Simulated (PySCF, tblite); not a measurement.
# C5H13BF3P: geometry, infrared bands and NMR shifts

Aim: predict the infrared bands and NMR shifts of C5H13BF3P (`[BH3-][P@@+](C)(CCC)C(F)(F)F`).

Programs: tblite 0.8.0 and PySCF 2.14.0, with density-fitted response routines of our own. Each step states its level of theory. These are calculated values for one molecule in the gas phase, unless marked as measured. Atoms are numbered from 0 throughout.

**1. Starting geometry**

23 atoms, charge 0, multiplicity 1; geometry from: force field or distance geometry start.

Bonds of the start (Å): B0–P1 1.89, P1–C2 1.82, P1–C3 1.83, C3–C4 1.52, C4–C5 1.52, P1–C6 1.82, C6–F7 1.39, C6–F8 1.38, C6–F9 1.38, B0–H10 1.18, B0–H11 1.19, B0–H12 1.20, C2–H13 1.12, C2–H14 1.10, C2–H15 1.09, C3–H16 1.11, C3–H17 1.13, C4–H18 1.12, C4–H19 1.11, C5–H20 1.12, C5–H21 1.11, C5–H22 1.11.

**2. Geometry optimisation with GFN2-xTB**

What the job is given:

```
{"job": {"kind": "relax", "xc": "GFN2-xTB", "basis": "xTB"}, "charge": 0, "multiplicity": 1}
B     -0.944900     1.541300    -1.513000
P     -0.978700     0.021100    -0.395800
C     -1.035800    -1.486000    -1.406100
C      0.505300    -0.001400     0.672100
C      1.791600    -0.091500    -0.138100
C      3.018200    -0.088900     0.753700
C     -2.450300     0.081800     0.666900
F     -2.471700    -1.026700     1.497200
F     -2.413500     1.218700     1.447300
F     -3.590300     0.090400    -0.112900
H     -0.180600     1.372300    -2.401200
H     -0.633200     2.496100    -0.877100
H     -2.045400     1.719800    -1.956500
H     -1.987300    -1.491500    -1.990700
H     -1.007400    -2.369900    -0.754900
H     -0.191300    -1.496800    -2.101600
H      0.512600     0.917800     1.301500
H      0.437300    -0.893200     1.356900
H      1.854900     0.782300    -0.829000
H      1.800900    -1.021000    -0.742400
H      3.059000     0.853600     1.358600
H      3.939600    -0.147200     0.135000
H      3.006400    -0.954100     1.454900
```

On the command line:

```sh
$ OMP_NUM_THREADS=1 python probes_run.py task.json out
```

The driver reads the jobs from task.json and runs them one after another.

Standard output:

```text
step      E/eV     max force
  0    -959.96696    3.265
  1    -960.29518    1.489
  2    -960.42951    1.126
  3    -960.48821    0.706
  4    -960.51558    0.246
  5    -960.52337    0.200
  6    -960.53394    0.236
  7    -960.54120    0.203
  8    -960.54914    0.240
  9    -960.55861    0.294
 10    -960.57134    0.441
 11    -960.58380    0.401
 12    -960.59250    0.194
 13    -960.59766    0.196
 14    -960.60238    0.219
 15    -960.60865    0.298
 16    -960.61572    0.280
 17    -960.62129    0.165
 18    -960.62447    0.095
 19    -960.62616    0.086
 20    -960.62725    0.079
 21    -960.62808    0.048
 22    -960.62870    0.045
 23    -960.62926    0.056
 24    -960.62984    0.064
 25    -960.63048    0.051
 26    -960.63112    0.058
 27    -960.63170    0.050
 28    -960.63223    0.048
 29    -960.63280    0.047
 30    -960.63354    0.066
 31    -960.63450    0.080
 32    -960.63549    0.062
 33    -960.63630    0.058
 34    -960.63693    0.050
 35    -960.63749    0.059
 36    -960.63798    0.047
 37    -960.63835    0.040
 38    -960.63862    0.038
 39    -960.63886    0.040
 40    -960.63911    0.042
 41    -960.63934    0.034
 42    -960.63954    0.038
 43    -960.63973    0.037
 44    -960.63998    0.047
 45    -960.64026    0.046
 46    -960.64053    0.031
 47    -960.64077    0.032
 48    -960.64101    0.041
 49    -960.64128    0.044
 50    -960.64150    0.028
 51    -960.64163    0.024
 52    -960.64173    0.025
 53    -960.64184    0.033
 54    -960.64195    0.027
 55    -960.64202    0.015
 56    -960.64206    0.012
 57    -960.64208    0.014
 58    -960.64211    0.014
 59    -960.64215    0.011
 60    -960.64218    0.012
 61    -960.64222    0.020
 62    -960.64227    0.029
 63    -960.64236    0.032
 64    -960.64246    0.024
 65    -960.64255    0.020
 66    -960.64263    0.018
 67    -960.64270    0.026
 68    -960.64280    0.028
 69    -960.64290    0.021
 70    -960.64298    0.017
 71    -960.64304    0.015
 72    -960.64308    0.015
 73    -960.64311    0.012
 74    -960.64313    0.008
```

Hardware: 1 thread of Arm Neoverse V2, shared host.

Relaxation path: (not every step is listed)

```tsv
step	energy from step 0 (eV)	largest force (eV/Å)
0	0.0000	3.2649
1	-0.3282	1.4887
2	-0.4626	1.1264
3	-0.5213	0.7058
4	-0.5486	0.2457
5	-0.5564	0.1999
6	-0.5670	0.2361
7	-0.5742	0.2030
8	-0.5822	0.2397
14	-0.6354	0.2191
20	-0.6603	0.0785
26	-0.6642	0.0576
32	-0.6685	0.0623
38	-0.6717	0.0384
44	-0.6730	0.0466
50	-0.6745	0.0279
56	-0.6751	0.0124
62	-0.6753	0.0291
68	-0.6758	0.0284
69	-0.6759	0.0206
70	-0.6760	0.0167
71	-0.6761	0.0154
72	-0.6761	0.0146
73	-0.6762	0.0122
74	-0.6762	0.0083
```

Distances of close pairs at the start and the end, largest changes first:

```tsv
bond	before (Å)	after (Å)	change (Å)
P1–C6	1.816	1.886	+0.070
C6–F9	1.381	1.337	-0.045
C6–F8	1.379	1.336	-0.043
C6–F7	1.385	1.348	-0.037
C5–H20	1.121	1.087	-0.033
C3–H17	1.126	1.094	-0.032
B0–P1	1.887	1.914	+0.027
C2–H13	1.117	1.090	-0.027
```

The next job starts from the end point, and lists it.

**3. Vibrational analysis with GFN2-xTB**

What the job is given:

```
{"job": {"kind": "ir", "xc": "GFN2-xTB", "basis": "xTB"}, "charge": 0, "multiplicity": 1}
B     -0.984582     1.716723    -1.690040
P     -0.897755     0.162633    -0.576669
C     -1.128977    -1.484234    -1.344906
C      0.495501    -0.063907     0.607548
C      1.829193    -0.087097    -0.136637
C      3.001810    -0.102993     0.835634
C     -2.297743     0.051815     0.682666
F     -2.227018    -1.052756     1.452051
F     -2.287990     1.095822     1.517028
F     -3.491977     0.018795     0.083248
H     -0.074974     1.565848    -2.444854
H     -0.850847     2.640560    -0.954692
H     -2.049335     1.651905    -2.215184
H     -2.092891    -1.494278    -1.853983
H     -1.086994    -2.288411    -0.610744
H     -0.348237    -1.621344    -2.091171
H      0.472418     0.790169     1.292692
H      0.358761    -0.979396     1.191301
H      1.894226     0.795170    -0.777065
H      1.876225    -0.969956    -0.778845
H      2.997176     0.793164     1.451395
H      3.943803    -0.141579     0.295029
H      2.945455    -0.969668     1.490897
```

Standard output:

```text
mode    cm-1     km/mol
  1      40.0      0.24
  2      49.7      1.20
  3      68.0      2.12
  4      85.3      1.41
  5     101.7      5.32
  6     132.0      3.77
  7     153.7      0.08
  8     158.6      0.92
  9     174.7      0.43
 10     207.9      1.02
 11     230.9      0.96
 12     239.4      0.49
 13     257.6      2.81
 14     284.1      5.02
 15     341.2     10.44
 16     415.1     43.72
 17     464.6      4.11
 18     471.3      4.16
 19     552.3     30.60
 20     668.7      2.18
 21     715.7      3.71
 22     721.3      6.88
 23     753.9      1.80
 24     765.7     36.33
 25     794.6     54.07
 26     842.8     18.47
 27     866.1     44.36
 28     892.8     61.52
 29     947.7      1.65
 30    1013.7      0.06
 31    1031.8    203.43
 32    1071.5    215.63
 33    1078.4    167.55
 34    1083.6     19.35
 35    1102.6    167.24
 36    1111.4      9.66
 37    1194.9     21.72
 38    1202.6     25.15
 39    1212.8      3.34
 40    1219.7      2.55
 41    1264.6      0.70
 42    1312.6      8.31
 43    1335.1      0.65
 44    1412.4      3.97
 45    1417.4      2.13
 46    1426.5      3.31
 47    1432.9      8.53
 48    1487.2      0.53
 49    1499.6      4.16
 50    1501.3      3.54
 51    2437.8    148.69
 52    2463.7    117.61
 53    2471.0    136.35
 54    2933.6      7.74
 55    2939.5      5.20
 56    2968.8     33.15
 57    2985.3     12.54
 58    2992.2      2.18
 59    3001.0      2.77
 60    3014.6      4.49
 61    3034.3     37.85
 62    3042.3     31.18
 63    3049.4     26.70
```

The strongest bands and the atoms that carry them (share of the mass-weighted mode):

```tsv
cm⁻¹	km/mol	atoms
893	61.5	H14 29 %, H13 13 %, C2 12 %
1032	203.4	C6 56 %, F7 18 %
1072	215.6	C6 70 %, F8 14 %, F9 13 %
1078	167.6	H11 28 %, H10 27 %, H12 26 %, B0 15 %
1103	167.2	C6 62 %, F9 12 %, F8 11 %
2438	148.7	H10 92 %
2464	117.6	H12 85 %
2471	136.3	H11 83 %
```

**4. Shielding tensors: PBE0/pcSseg-1**

The job, as its differences from that of step 3:

```diff
@@ -1,2 +1,2 @@
-{"job": {"kind": "ir", "xc": "GFN2-xTB", "basis": "xTB"}, "charge": 0, "multiplicity": 1}
+{"job": {"kind": "nmr", "xc": "PBE0", "basis": "pcSseg-1"}, "charge": 0, "multiplicity": 1}
 B     -0.984582     1.716723    -1.690040
```

Level: GIAO PBE0/pcSseg-1 NMR shielding, non-relativistic, gas phase.

Standard output:

```text
coarse grid: 19464 points
cycle   1  E = -863.0642014366  dE =  1.164e+00  |g| = 9.891e-01  |ddm| = 4.056e+00
cycle   2  E = -862.8743804577  dE =  1.898e-01  |g| = 1.478e+00  |ddm| = 1.722e+00
cycle   3  E = -863.2626684724  dE = -3.883e-01  |g| = 1.013e-01  |ddm| = 1.024e+00
cycle   4  E = -863.2649284174  dE = -2.260e-03  |g| = 4.068e-02  |ddm| = 1.273e-01
cycle   5  E = -863.2653003972  dE = -3.720e-04  |g| = 8.238e-03  |ddm| = 3.684e-02
cycle   6  E = -863.2653158690  dE = -1.547e-05  |g| = 2.131e-03  |ddm| = 1.164e-02
cycle   7  E = -863.2653167451  dE = -8.761e-07  |g| = 6.118e-04  |ddm| = 2.088e-03
final grid: 183824 points
cycle   8  E = -863.3450953536  dE = -7.190e-05  |g| = 1.079e-02  |ddm| = 4.101e-02
cycle   9  E = -863.3450873495  dE =  8.004e-06  |g| = 1.285e-02  |ddm| = 1.740e-02
cycle  10  E = -863.3451229360  dE = -3.559e-05  |g| = 1.048e-03  |ddm| = 9.097e-03
cycle  11  E = -863.3451231467  dE = -2.107e-07  |g| = 2.663e-04  |ddm| = 1.015e-03
cycle  12  E = -863.3451231582  dE = -1.153e-08  |g| = 8.730e-05  |ddm| = 2.598e-04
cycle  13  E = -863.3451231600  dE = -1.776e-09  |g| = 1.802e-05  |ddm| = 1.020e-04
cycle  14  E = -863.3451231601  dE = -7.299e-11  |g| = 4.959e-06  |ddm| = 2.153e-05
converged SCF energy = -863.3451231601

GIAO shielding tensors (ppm)
atom      isotropic    diamagn.    paramagn.     s11        s22        s33       span
  0 B      153.440     190.047     -36.608    147.006    151.324    161.989     14.984
  1 P      295.102     968.920    -673.818    204.240    319.115    361.952    157.712
  2 C      176.880     255.327     -78.447    164.348    171.986    194.305     29.957
  3 C      155.311     259.611    -104.301    141.295    154.836    169.801     28.506
  4 C      167.540     249.838     -82.298    161.629    168.011    172.980     11.352
  5 C      168.626     244.964     -76.338    156.139    161.239    188.499     32.360
  6 C       48.817     254.188    -205.370     42.976     47.588     55.889     12.913
  7 F      255.759     477.302    -221.543    172.968    259.257    335.051    162.083
  8 F      258.507     476.152    -217.645    174.791    270.659    330.071    155.280
  9 F      258.703     471.970    -213.267    174.333    270.707    331.070    156.737
 10 H       31.040      29.941       1.098     27.327     30.132     35.660      8.333
 11 H       30.983      29.795       1.188     27.429     29.276     36.243      8.814
 12 H       30.868      29.381       1.487     26.950     29.543     36.110      9.159
 13 H       30.021      29.955       0.066     25.393     27.585     37.085     11.692
 14 H       30.193      32.228      -2.035     25.808     28.113     36.658     10.849
 15 H       30.247      31.847      -1.599     25.653     28.289     36.799     11.145
 16 H       29.908      35.751      -5.843     24.772     30.879     34.074      9.302
 17 H       29.807      35.758      -5.951     24.665     31.133     33.624      8.958
 18 H       29.967      32.790      -2.822     23.280     31.763     34.859     11.579
 19 H       30.554      33.410      -2.856     24.276     32.040     35.347     11.070
 20 H       30.655      29.107       1.548     26.157     28.976     36.832     10.675
 21 H       30.236      27.141       3.094     25.236     27.204     38.267     13.031
 22 H       30.711      29.147       1.564     26.176     29.081     36.877     10.701
```

Wall time 47 s (1 thread of Arm Neoverse V2, shared host); peak memory 1 GiB.

The references, computed at this level on geometries of the same kind, shield at (ppm): ¹H TMS 31.72, ¹³C TMS 186.9, ¹⁹F CFCl3 170.9, ³¹P H3PO4 318.4, ¹¹B BF3·OEt2 100.1. Their shielding less the atom's gives the shift. The references are single molecules in the gas phase, so shifts against H2O, NH3, PH3, H3PO4 or CFCl3 are not on the usual liquid scales and can be off by tens of ppm. Atoms listed in one row are averaged.

```tsv
atoms	environment	σ (ppm)	δ (ppm)	δ scaled to CDCl3
C6	CF3 carbon	48.8	138.1	132.9
C3	sp3 CH2 bonded to P	155.3	31.6	28.9
C4	sp3 CH2	167.5	19.4	17.0
C5	methyl carbon	168.6	18.3	15.9
C2	methyl carbon bonded to P	176.9	10.0	7.9
H17	hydrogen on an sp3 CH2 bonded to P	29.81	1.91	1.91
H16	hydrogen on an sp3 CH2 bonded to P	29.91	1.81	1.81
H18	hydrogen on an sp3 CH2	29.97	1.75	1.75
H13, H14, H15	hydrogen on a methyl carbon bonded to P	30.15	1.56	1.58
H20, H21, H22	hydrogen on a methyl carbon	30.53	1.18	1.22
H19	hydrogen on an sp3 CH2	30.55	1.16	1.20
H10, H11, H12	hydrogen on a boron bonded to P	30.96	0.75	–
B0	boron bonded to P, 3 H	153.4	-53.4	–
P1	phosphorus bonded to 3 C, B	295.1	23.3	–
F7, F8, F9	fluorine of a CF3 group	257.7	-86.7	–
```

The scaled column applies a straight-line fit of computed shieldings to shifts measured in CDCl3, and one for carbons that bear F (root-mean-square error 0.16 ppm for H, 1.9 ppm for C).

The run also stored atomic charges by several schemes (e):

```tsv
atoms	Mulliken	IAO	Hirshfeld	ESP fit
B0	-0.15	-0.68	-0.16	-0.20
P1	0.20	1.02	0.36	0.37
C2	-0.43	-0.63	-0.15	-0.63
C3	-0.42	-0.45	-0.10	-0.23
C4	-0.29	-0.25	-0.06	0.35
C5	-0.25	-0.42	-0.11	-0.50
C6	0.69	0.62	0.22	0.48
F7, F8, F9	-0.26	-0.28	-0.08	-0.18
```

Mayer bond orders: B0–P1 0.83, P1–C2 0.99, P1–C3 0.93, C3–C4 1.02, C4–C5 1.07, P1–C6 0.85, C6–F7 0.95, C6–F8 0.99, C6–F9 0.99.

**5. Outcome**

| quantity | value |
| --- | --- |
| strongest single infrared mode (GFN2-xTB) | 1072 cm⁻¹, 216 km/mol |
| zero-point energy (GFN2-xTB) | 108.9 kcal/mol |
| ¹³C shifts against TMS (PBE0/pcSseg-1) | 138.1, 31.6, 19.4, 18.3, 10.0 ppm |
| ¹H shifts against TMS (PBE0/pcSseg-1, means over atoms taken as alike) | 1.91, 1.81, 1.75, 1.56, 1.18, 1.16, 0.75 ppm |
| ¹¹B shifts against BF3·OEt2 (PBE0/pcSseg-1) | -53.4 ppm |
| ³¹P shifts against H3PO4 (PBE0/pcSseg-1) | 23.3 ppm |
| ¹⁹F shifts against CFCl3 (PBE0/pcSseg-1, means over atoms taken as alike) | -86.7 ppm |

What this shows: Over 74 steps the energy fell by 0.676 eV; of the close pairs, P1–C6 changed most, 1.816 to 1.886 Å. All 63 modes are real, so the xTB geometry is a minimum. The strongest single mode, at 1072 cm⁻¹, moves mainly C6. GFN2-xTB is a fitted tight-binding method: band positions and strengths are rough. Its intensities can rank the bands wrongly.
